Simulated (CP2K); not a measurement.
**WH4SO4 (SMILES [OH][W]([OH])([OH])([OH])=[S]) in CP2K**

Aim: energy and gradient of WH4SO4.

The results are computed with CP2K 2026.2.

6 further runs of the same task are left out: 3 that didn't finish, 3 set aside as unsound or not needed.

## Step 1: The structure to begin with

The species is WH4SO4 (10 atoms), meant as a singlet with charge 0. SMILES: `[OH][W]([OH])([OH])([OH])=[S]`. Geometry: a rough force-field guess. This is one conformer, not always the lowest.

Bond lengths: O1–W2 2.241 Å, W2–O3 2.413 Å, W2–O4 2.190 Å, W2–O5 2.073 Å, W2–S6 2.430 Å, O1–H7 0.977 Å, O3–H8 1.061 Å, O4–H9 1.037 Å, O5–H10 1.001 Å. Some angles: O1–W2–O3 75.0°, O1–W2–O4 78.7°, O1–W2–O5 85.8°, O1–W2–S6 68.3°, O3–W2–O4 67.9°, O3–W2–O5 125.5°, O3–W2–S6 135.8°, O4–W2–O5 156.1°, O4–W2–S6 81.2°, O5–W2–S6 76.1°.

## Step 2: The input as written

Contents of molecule.xyz:

```xyz
10

O     -1.026900    -0.539400    -1.140400
W      0.378400     0.466400     0.286800
O      0.557600    -1.886600     0.790800
O     -1.203300    -0.207000     1.643800
O      1.168300     1.401800    -1.385800
S     -1.393000     1.964500    -0.436000
H     -0.924000    -0.891200    -2.045700
H      1.608100    -1.868800     0.941200
H     -1.232800    -0.075700     2.671900
H      2.150800     1.584800    -1.323700
```

Contents of run.inp:

```
&FORCE_EVAL
  METHOD QS
  &DFT
    &QS
      METHOD XTB
      EPS_DEFAULT 1.0E-10
      &XTB
        GFN_TYPE 1
        CHECK_ATOMIC_CHARGES F
      &END XTB
    &END QS
    &POISSON
      PERIODIC NONE
      POISSON_SOLVER ANALYTIC
    &END POISSON
    &SCF
      SCF_GUESS ATOMIC
      EPS_SCF 1.0E-06
      MAX_SCF 64
      ADDED_MOS 8
      &DIAGONALIZATION
        ALGORITHM STANDARD
      &END DIAGONALIZATION
      &MIXING
        METHOD PULAY_MIXING
        ALPHA 0.3
        NBUFFER 8
      &END MIXING
      &SMEAR ON
        METHOD FERMI_DIRAC
        ELECTRONIC_TEMPERATURE [K] 300
      &END SMEAR
    &END SCF
    &PRINT
      &MOMENTS
        PERIODIC F
        REFERENCE COM
        MAX_MOMENT 1
      &END MOMENTS
      &MO ON
        ENERGIES T
        OCCUPATION_NUMBERS T
        NDIGITS 6
        &EACH
          QS_SCF 0
        &END EACH
        ADD_LAST NUMERIC
      &END MO
      &HIRSHFELD OFF
      &END HIRSHFELD
    &END PRINT
  &END DFT
  &SUBSYS
    &CELL
      ABC 11.5 11.9 12.7
      PERIODIC NONE
    &END CELL
    &TOPOLOGY
      COORD_FILE_NAME molecule.xyz
      COORD_FILE_FORMAT XYZ
      &CENTER_COORDINATES
      &END CENTER_COORDINATES
    &END TOPOLOGY
  &END SUBSYS
  &PRINT
    &FORCES ON
    &END FORCES
  &END PRINT
&END FORCE_EVAL

&GLOBAL
  PROJECT run
  RUN_TYPE ENERGY_FORCE
  PRINT_LEVEL MEDIUM
&END GLOBAL
```

Launch:

```console
$ OMP_NUM_THREADS=1 cp2k.psmp -i run.inp -o run.out
```

Output:

```text
CP2K| version string:                                       CP2K version 2026.2
 CP2K| Input file name                                                   run.inp

 GLOBAL| Basis set file name                                           BASIS_SET
 GLOBAL| Potential file name                                           POTENTIAL
 GLOBAL| Coordinate file name                                       molecule.xyz
 GLOBAL| Method name                                                        CP2K
 GLOBAL| Project name                                                        run
 GLOBAL| Run type                                                   ENERGY_FORCE
 GLOBAL| FFT library                                                       FFTW3
 GLOBAL| Diagonalization library                                       ScaLAPACK
 GLOBAL| Global print level                                               MEDIUM
 GLOBAL| Total number of message passing processes                             1
 GLOBAL| Number of threads for this process                                    1
 GLOBAL| CPU model name                          AMD EPYC 7R43 64-Core Processor

[... 37 lines left out ...]
 xTB| tblite SCC mixer min weight:                                     1.000E+00
 xTB| tblite SCC mixer max weight:                                     1.000E+05
 xTB| tblite SCC mixer weight factor:                                  1.000E-02
[... 141 lines left out ...]
 Number of orbital functions:                                                 42
 Number of independent orbital functions:                                     42

 SCF WAVEFUNCTION OPTIMIZATION

  Step     Update method      Time    Convergence         Total energy    Change
  ------------------------------------------------------------------------------
     1 NoMix/Diag. 0.30E+00    0.0     1.93508114       -25.9232321377 -2.59E+01
     2 Mixing/Diag.0.30E+00    0.0     1.97909188       -23.4186856669  2.50E+00

 *******************************************************************************
 *   ___                                                                       *
 *  /   \                                                                      *
 * [ABORT]                                                                     *
 *  \___/              Pulay method not available for Charge Mixing            *
 *    |                                                                        *
 *  O/|                                                                        *
 * /| |                                                                        *
 * / \                                                  qs_charge_mixing.F:192 *
 *******************************************************************************

 ===== Routine Calling Stack =====

            9 charge_mixing
            8 build_gfn1_xtb_ks_matrix
            7 rebuild_ks_matrix
            6 qs_ks_update_qs_env
            5 scf_env_do_scf_inner_loop
            4 scf_env_do_scf
            3 qs_energies
            2 qs_forces
            1 CP2K
```

Run time: 1.2 s. Hardware: 1 thread of AMD EPYC 7R43 (Zen 3), shared host; peak memory 0.19 GiB.

## Step 3: Diagnosis

The program broke off before the end.

The telling line is `\___/              Pulay method not available for Charge Mixing`. To mend it: mixing BROYDEN_MIXING in place of PULAY_MIXING. The program turns down these settings as typed.
